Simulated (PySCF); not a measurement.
# C₃H₉B: NMR shifts, electronic excitations and K edges in gas and solvents, part 2 of 2

PySCF 2.14.0. Atoms count from 0. Earlier steps stand in the parts before.

## Step 5: TDDFT and polarisability: wB97X-D/def2-SVPD

The job: settings as JSON, then the geometry in Å.

```
{"job": {"kind": "uv", "xc": "wB97X-D", "basis": "def2-SVPD", "dynamic": true, "nstates": 6, "ntriplets": 0}, "charge": 0, "multiplicity": 1}
B      1.916020     0.788412     0.679423
C      0.470414     0.677415     0.114645
C     -0.233036    -0.675132     0.150647
C     -1.642359    -0.649735    -0.419106
H      2.501628    -0.162959     1.152393
H      2.487303     1.856675     0.649880
H     -0.129958     1.452007     0.638008
H      0.508669     1.078602    -0.920786
H      0.375738    -1.413144    -0.399891
H     -0.260966    -1.040318     1.191801
H     -2.122018    -1.639258    -0.371309
H     -1.641050    -0.331357    -1.474681
H     -2.283283     0.057365     0.132893
```

Method: TDDFT wB97X-D/def2-SVPD, vertical, gas phase, core orbitals frozen in the response.

Standard output:

```text
coarse grid: 9928 points
cycle   1  E = -144.3820423289  dE =  1.188e-01  |g| = 2.345e-01  |ddm| = 4.047e+00
cycle   2  E = -144.3935342766  dE = -1.149e-02  |g| = 1.492e-01  |ddm| = 5.705e-01
cycle   3  E = -144.3992098779  dE = -5.676e-03  |g| = 2.588e-02  |ddm| = 2.158e-01
cycle   4  E = -144.3994277940  dE = -2.179e-04  |g| = 5.306e-03  |ddm| = 6.374e-02
cycle   5  E = -144.3994359322  dE = -8.138e-06  |g| = 1.533e-03  |ddm| = 1.321e-02
final grid: 93184 points
cycle   6  E = -144.4213167611  dE = -1.037e-04  |g| = 2.822e-03  |ddm| = 1.266e-01
cycle   7  E = -144.4213192451  dE = -2.484e-06  |g| = 1.234e-03  |ddm| = 1.402e-02
cycle   8  E = -144.4213195802  dE = -3.351e-07  |g| = 5.163e-04  |ddm| = 2.976e-03
cycle   9  E = -144.4213196576  dE = -7.743e-08  |g| = 7.402e-05  |ddm| = 1.043e-03
cycle  10  E = -144.4213196598  dE = -2.217e-09  |g| = 1.704e-05  |ddm| = 1.995e-04
cycle  11  E = -144.4213196600  dE = -1.651e-10  |g| = 7.175e-06  |ddm| = 6.938e-05
converged SCF energy = -144.4213196600

Static polarisability (au): isotropic 53.635, principal 45.794 52.519 62.592

Singlet excitations
state   eV       nm        f      main configurations
  1   5.9141    209.6   0.00000   H-1->L 0.87, H-3->L 0.09
  2   5.9876    207.1   0.00154   H->L 0.91
  3   7.5774    163.6   0.02021   H-2->L 0.93
  4   7.9980    155.0   0.00042   H-3->L 0.75, H-6->L 0.11, H-1->L 0.10
  5   8.8143    140.7   0.02913   H->L+1 0.63, H-1->L+1 0.26
  6   8.8294    140.4   0.00773   H-1->L+1 0.65, H->L+1 0.23
```

Run time: 12 s. Hardware: 1 thread of Intel Xeon Platinum 8488C, shared host; peak memory 0.66 GiB.

The orbitals next to the gap, with their largest atomic shares:

```
orbital      eV                       atoms
 HOMO−3  -11.78   C3 23 %, C2 18 %, B0 13 %
 HOMO−2  -11.12   C2 28 %, C3 15 %, H8 12 %
 HOMO−1  -10.77   B0 27 %, C1 19 %, H4 18 %
   HOMO  -10.72   B0 26 %, C1 26 %, C3 14 %
   LUMO    0.72   B0 55 %, C1 15 %, H4 11 %
 LUMO+1    2.13     B0 62 %, C3 5 %, C1 5 %
 LUMO+2    2.78  C3 28 %, B0 15 %, H10 10 %
```

With each of the 6 states as a Gaussian band of 0.4 eV half-width at 1/e, the curve within the window shown has maxima at 207 nm (ε 62), 164 nm (ε 820), 141 nm (ε 1,500) L/(mol cm). Beyond the last state computed it falls off for lack of states. The curve at chosen wavelengths:

```tsv
nm	ε (L/mol/cm)
136	812
140	1468
144	1176
148	492
152	214
155	298
159	604
163	818
167	720
171	434
175	188
179	62
183	17
186	8
190	11
194	22
198	38
202	54
206	62
210	60
214	50
217	40
221	26
225	15
229	8
233	4
```

Ground-state properties from the same run:

```csv
property,computed
dipole moment (D),0.64
polarisability (Å³),7.95
HOMO–LUMO gap (eV),11.44
−ε(HOMO) (eV),10.72
C6 with itself (au),1209
```

## Step 6: Ultraviolet spectrum: wB97X-D/def2-SVPD in chloroform

Same as in step 5 but for these lines:

```diff
@@ -1,2 +1,2 @@
-{"job": {"kind": "uv", "xc": "wB97X-D", "basis": "def2-SVPD", "dynamic": true, "nstates": 6, "ntriplets": 0}, "charge": 0, "multiplicity": 1}
+{"job": {"kind": "uv", "xc": "wB97X-D", "basis": "def2-SVPD", "solvent": "chloroform", "nstates": 6, "ntriplets": 0}, "charge": 0, "multiplicity": 1}
 B      1.916020     0.788412     0.679423
```

With the program's defaults for keys left out, this is: TDDFT wB97X-D/def2-SVPD, vertical, IEF-PCM chloroform (non-equilibrium linear response), core orbitals frozen in the response.

Standard output:

```text
coarse grid: 9928 points
cycle   1  E = -144.3833990331  dE =  1.178e-01  |g| = 2.323e-01  |ddm| = 4.049e+00
cycle   2  E = -144.3948642167  dE = -1.147e-02  |g| = 1.449e-01  |ddm| = 5.769e-01
cycle   3  E = -144.4002337309  dE = -5.370e-03  |g| = 2.495e-02  |ddm| = 2.142e-01
cycle   4  E = -144.4004400787  dE = -2.063e-04  |g| = 4.392e-03  |ddm| = 6.115e-02
cycle   5  E = -144.4004458452  dE = -5.767e-06  |g| = 1.511e-03  |ddm| = 1.139e-02
final grid: 93184 points
cycle   6  E = -144.4223156832  dE = -1.036e-04  |g| = 2.770e-03  |ddm| = 1.271e-01
cycle   7  E = -144.4223181636  dE = -2.480e-06  |g| = 1.171e-03  |ddm| = 1.373e-02
cycle   8  E = -144.4223184731  dE = -3.095e-07  |g| = 5.160e-04  |ddm| = 3.004e-03
cycle   9  E = -144.4223185524  dE = -7.935e-08  |g| = 6.835e-05  |ddm| = 1.052e-03
cycle  10  E = -144.4223185547  dE = -2.311e-09  |g| = 1.803e-05  |ddm| = 2.016e-04
cycle  11  E = -144.4223185550  dE = -2.162e-10  |g| = 6.647e-06  |ddm| = 7.633e-05
converged SCF energy = -144.4223185550

Static polarisability (au): isotropic 64.884, principal 56.606 65.354 72.691

Singlet excitations
state   eV       nm        f      main configurations
  1   5.9297    209.1   0.00010   H-1->L 0.71, H->L 0.16, H-3->L 0.11
  2   5.9742    207.5   0.00132   H->L 0.76, H-1->L 0.15
  3   7.4854    165.6   0.02906   H-2->L 0.92
  4   7.9521    155.9   0.00061   H-3->L 0.73, H-1->L 0.12, H-6->L 0.11
  5   8.8308    140.4   0.05757   H-1->L+1 0.85
  6   8.8591    140.0   0.00206   H->L+1 0.78
```

It took 11 s on 1 thread of Intel Xeon Platinum 8488C, shared host; peak memory 0.75 GiB.

In short: HOMO -10.63 eV, LUMO 0.80 eV; lowest singlet 5.93 eV.

## Step 7: TDDFT and polarisability: wB97X-D/def2-SVPD in cyclohexane

Same as in step 6 but for these lines:

```diff
@@ -1,2 +1,2 @@
-{"job": {"kind": "uv", "xc": "wB97X-D", "basis": "def2-SVPD", "solvent": "chloroform", "nstates": 6, "ntriplets": 0}, "charge": 0, "multiplicity": 1}
+{"job": {"kind": "uv", "xc": "wB97X-D", "basis": "def2-SVPD", "solvent": "cyclohexane", "nstates": 6, "ntriplets": 0}, "charge": 0, "multiplicity": 1}
 B      1.916020     0.788412     0.679423
```

With the program's defaults for keys left out, this is: TDDFT wB97X-D/def2-SVPD, vertical, IEF-PCM cyclohexane (non-equilibrium linear response), core orbitals frozen in the response.

Standard output:

```text
coarse grid: 9928 points
cycle   1  E = -144.3828052359  dE =  1.182e-01  |g| = 2.332e-01  |ddm| = 4.048e+00
cycle   2  E = -144.3942653785  dE = -1.146e-02  |g| = 1.468e-01  |ddm| = 5.728e-01
cycle   3  E = -144.3997687628  dE = -5.503e-03  |g| = 2.535e-02  |ddm| = 2.148e-01
cycle   4  E = -144.3999800298  dE = -2.113e-04  |g| = 4.770e-03  |ddm| = 6.225e-02
cycle   5  E = -144.3999867021  dE = -6.672e-06  |g| = 1.526e-03  |ddm| = 1.212e-02
final grid: 93184 points
cycle   6  E = -144.4218615645  dE = -1.037e-04  |g| = 2.794e-03  |ddm| = 1.269e-01
cycle   7  E = -144.4218640420  dE = -2.477e-06  |g| = 1.204e-03  |ddm| = 1.384e-02
cycle   8  E = -144.4218643642  dE = -3.223e-07  |g| = 5.160e-04  |ddm| = 2.988e-03
cycle   9  E = -144.4218644426  dE = -7.832e-08  |g| = 6.970e-05  |ddm| = 1.045e-03
cycle  10  E = -144.4218644447  dE = -2.176e-09  |g| = 1.742e-05  |ddm| = 1.945e-04
cycle  11  E = -144.4218644449  dE = -1.855e-10  |g| = 6.892e-06  |ddm| = 7.130e-05
converged SCF energy = -144.4218644449

Static polarisability (au): isotropic 59.423, principal 51.101 58.943 68.225

Singlet excitations
state   eV       nm        f      main configurations
  1   5.9121    209.7   0.00000   H-1->L 0.86, H-3->L 0.11
  2   5.9706    207.7   0.00149   H->L 0.91
  3   7.5146    165.0   0.02812   H-2->L 0.92
  4   7.9681    155.6   0.00062   H-3->L 0.74, H-1->L 0.11, H-6->L 0.11
  5   8.8146    140.7   0.05276   H-1->L+1 0.77, H->L+1 0.13
  6   8.8405    140.2   0.00197   H->L+1 0.71, H-1->L+1 0.13
```

Run time: 11 s. Hardware: 1 thread of Intel Xeon Platinum 8488C, shared host; peak memory 0.75 GiB.

In short: HOMO -10.66 eV, LUMO 0.77 eV; lowest singlet 5.91 eV.

## Step 8: K-edge absorption: BHandHLYP/aug-pcX-1+pcseg-1

Same as in step 7 but for these lines:

```diff
@@ -1,2 +1,2 @@
-{"job": {"kind": "uv", "xc": "wB97X-D", "basis": "def2-SVPD", "solvent": "cyclohexane", "nstates": 6, "ntriplets": 0}, "charge": 0, "multiplicity": 1}
+{"job": {"kind": "xas", "xc": "BHandHLYP", "basis": {"default": "aug-pcX-1", "H": "pcseg-1"}}, "charge": 0, "multiplicity": 1}
 B      1.916020     0.788412     0.679423
```

Method: core-valence-separated TDA BHandHLYP/aug-pcX-1 H:pcseg-1, K edges, non-relativistic, gas phase.

Standard output:

```text
coarse grid: 9928 points
cycle   1  E = -144.3975581898  dE =  9.502e-02  |g| = 2.793e-01  |ddm| = 3.706e+00
cycle   2  E = -144.4119880226  dE = -1.443e-02  |g| = 1.854e-01  |ddm| = 6.989e-01
cycle   3  E = -144.4204281301  dE = -8.440e-03  |g| = 3.863e-02  |ddm| = 2.758e-01
cycle   4  E = -144.4208232462  dE = -3.951e-04  |g| = 7.187e-03  |ddm| = 7.388e-02
cycle   5  E = -144.4208355455  dE = -1.230e-05  |g| = 1.699e-03  |ddm| = 1.081e-02
cycle   6  E = -144.4208362509  dE = -7.054e-07  |g| = 4.028e-04  |ddm| = 2.005e-03
final grid: 93184 points
cycle   7  E = -144.4492786920  dE = -5.029e-05  |g| = 2.814e-03  |ddm| = 3.165e-02
cycle   8  E = -144.4492791253  dE = -4.332e-07  |g| = 2.231e-03  |ddm| = 5.424e-03
cycle   9  E = -144.4492803542  dE = -1.229e-06  |g| = 1.934e-04  |ddm| = 3.172e-03
cycle  10  E = -144.4492803635  dE = -9.229e-09  |g| = 4.941e-05  |ddm| = 3.102e-04
cycle  11  E = -144.4492803640  dE = -5.452e-10  |g| = 1.125e-05  |ddm| = 6.156e-05
converged SCF energy = -144.4492803640

B K edge
   eV          f      from atoms
  185.337   0.09008   B0
  190.903   0.00816   B0
  191.288   0.01374   B0
  191.519   0.00531   B0
  191.618   0.00642   B0
  192.241   0.00279   B0
  192.446   0.00441   B0
  192.548   0.00560   B0

C K edge
   eV          f      from atoms
  283.233   0.00168   C1
  284.844   0.00539   C2
  284.987   0.01556   C1
  285.141   0.00867   C3
  285.441   0.00060   C3
  285.498   0.01406   C2
  285.577   0.03027   C1
  285.932   0.02823   C3
  285.975   0.02671   C3
  286.210   0.00087   C1
  286.297   0.02268   C2
  286.461   0.00079   C3
  286.529   0.00146   C2
  286.547   0.00002   C1
  286.767   0.00442   C2
  286.916   0.00177   C1
```

It took 8.7 s on 1 thread of Intel Xeon Platinum 8488C, shared host; peak memory 0.78 GiB.

## Step 9: Run by run: NMR shifts

Shifts (ppm) of some atoms, chosen among heavy atoms and hydrogens apart, means over like atoms, with basis size and wall time:

```
                         run    C1    C2    C3    H4    H6    H8    B0  functions   time
 PBE0/pcSseg-1 in chloroform  39.2  24.7  19.1  7.69  1.71  1.61  91.7        113  7.5 s
PBE0/pcSseg-1 in cyclohexane  39.0  24.5  19.1  7.74  1.67  1.61  91.9        113  6.2 s
```

The continuum's effect on the ground state:

```csv
solvent,ε,polarisation energy (Eh),μ (D)
cyclohexane,2.02,-0.0005,0.71
chloroform,4.71,-0.0010,0.76
```

## Step 10: Side by side: electronic excitations

Excitations and ground-state properties, with basis size and wall time:

```csv
run,lowest singlet (eV),brightest (eV),f,gap (eV),α (Å³),μ (D),functions,time
wB97X-D/def2-SVPD,5.91,8.81,0.029,11.44,7.95,0.64,152,12 s
wB97X-D/def2-SVPD in chloroform,5.93,8.83,0.058,11.42,9.61,0.76,152,11 s
wB97X-D/def2-SVPD in cyclohexane,5.91,8.81,0.053,11.43,8.81,0.70,152,11 s
```

The continuum's effect on the ground state:

| solvent | ε | polarisation energy (Eh) | μ (D) |
| --- | --- | --- | --- |
| cyclohexane | 2.02 | -0.0006 | 0.70 |
| chloroform | 4.71 | -0.0011 | 0.76 |

## Step 11: Summary of results

This closing draws on all 2 parts.

| quantity | value |
| --- | --- |
| point group | Cs |
| rotational constants (main isotopes) | 25.19, 3.73, 3.46 GHz |
| 13C shifts against TMS (PBE0/pcSseg-1, chloroform) | 39.2, 24.7, 19.1 ppm |
| 1H shifts against TMS (PBE0/pcSseg-1, chloroform, means over atoms taken as alike) | 7.69, 1.71, 1.61, 1.01 ppm |
| 11B shifts against BF3·OEt2 (PBE0/pcSseg-1, chloroform) | 91.7 ppm |
| lowest singlet (wB97X-D/def2-SVPD) | 5.91 eV (210 nm), f = 0.000 |
| brightest single state of those computed | state 5, 8.81 eV, f = 0.029 |
| B K edge | first line 185.34 eV, strongest 185.34 eV (f = 0.090) |
| C K edge | first line 283.23 eV, strongest 285.58 eV (f = 0.030) |
| range of the shift of C1 | 39.0 to 39.2 ppm |
| range of the lowest singlet | 5.91 to 5.93 eV |

The optimisation took 7 steps and gained 0.189 eV; among the close pairs (by a distance rule), B0–H4 changed most, from 1.138 to 1.213 Å. No frequency check was run at this level, so the end point may be a saddle. At PBE0/pcSseg-1: Shielding is most anisotropic at B0 (span 194 ppm, paramagnetic term -182 ppm). The lowest singlet, at 5.91 eV, is HOMO−1→LUMO 0.87, HOMO−3→LUMO 0.09 and is dark; of the 6 states computed, the strongest absorption comes from states 5 to 6 together at 8.81 eV (the last computed, so partners may be missing). At the B edge the strongest single line lifts a 1s electron of B0 into LUMO (weight 0.79), and it is the first line. At the C edge the strongest single line lifts a 1s electron of C1 into several orbitals, led by LUMO+4 (weight 0.52), 2.3 eV above the first line. Absolute edge energies from this method are off by several eV; spacings are better. Across the 2 runs the shift of C1 moves most, between 39.0 (PBE0/pcSseg-1 in cyclohexane) and 39.2 ppm (PBE0/pcSseg-1 in chloroform). The continuum holds electrostatics alone: no hydrogen bonds to the solvent, and the gas-phase geometry is kept. The lowest singlet runs from 5.91 eV (wB97X-D/def2-SVPD in cyclohexane) to 5.93 eV (wB97X-D/def2-SVPD in chloroform), while the orbital gap spans 11.42 to 11.44 eV. The lowest state need not be the same one in every run.
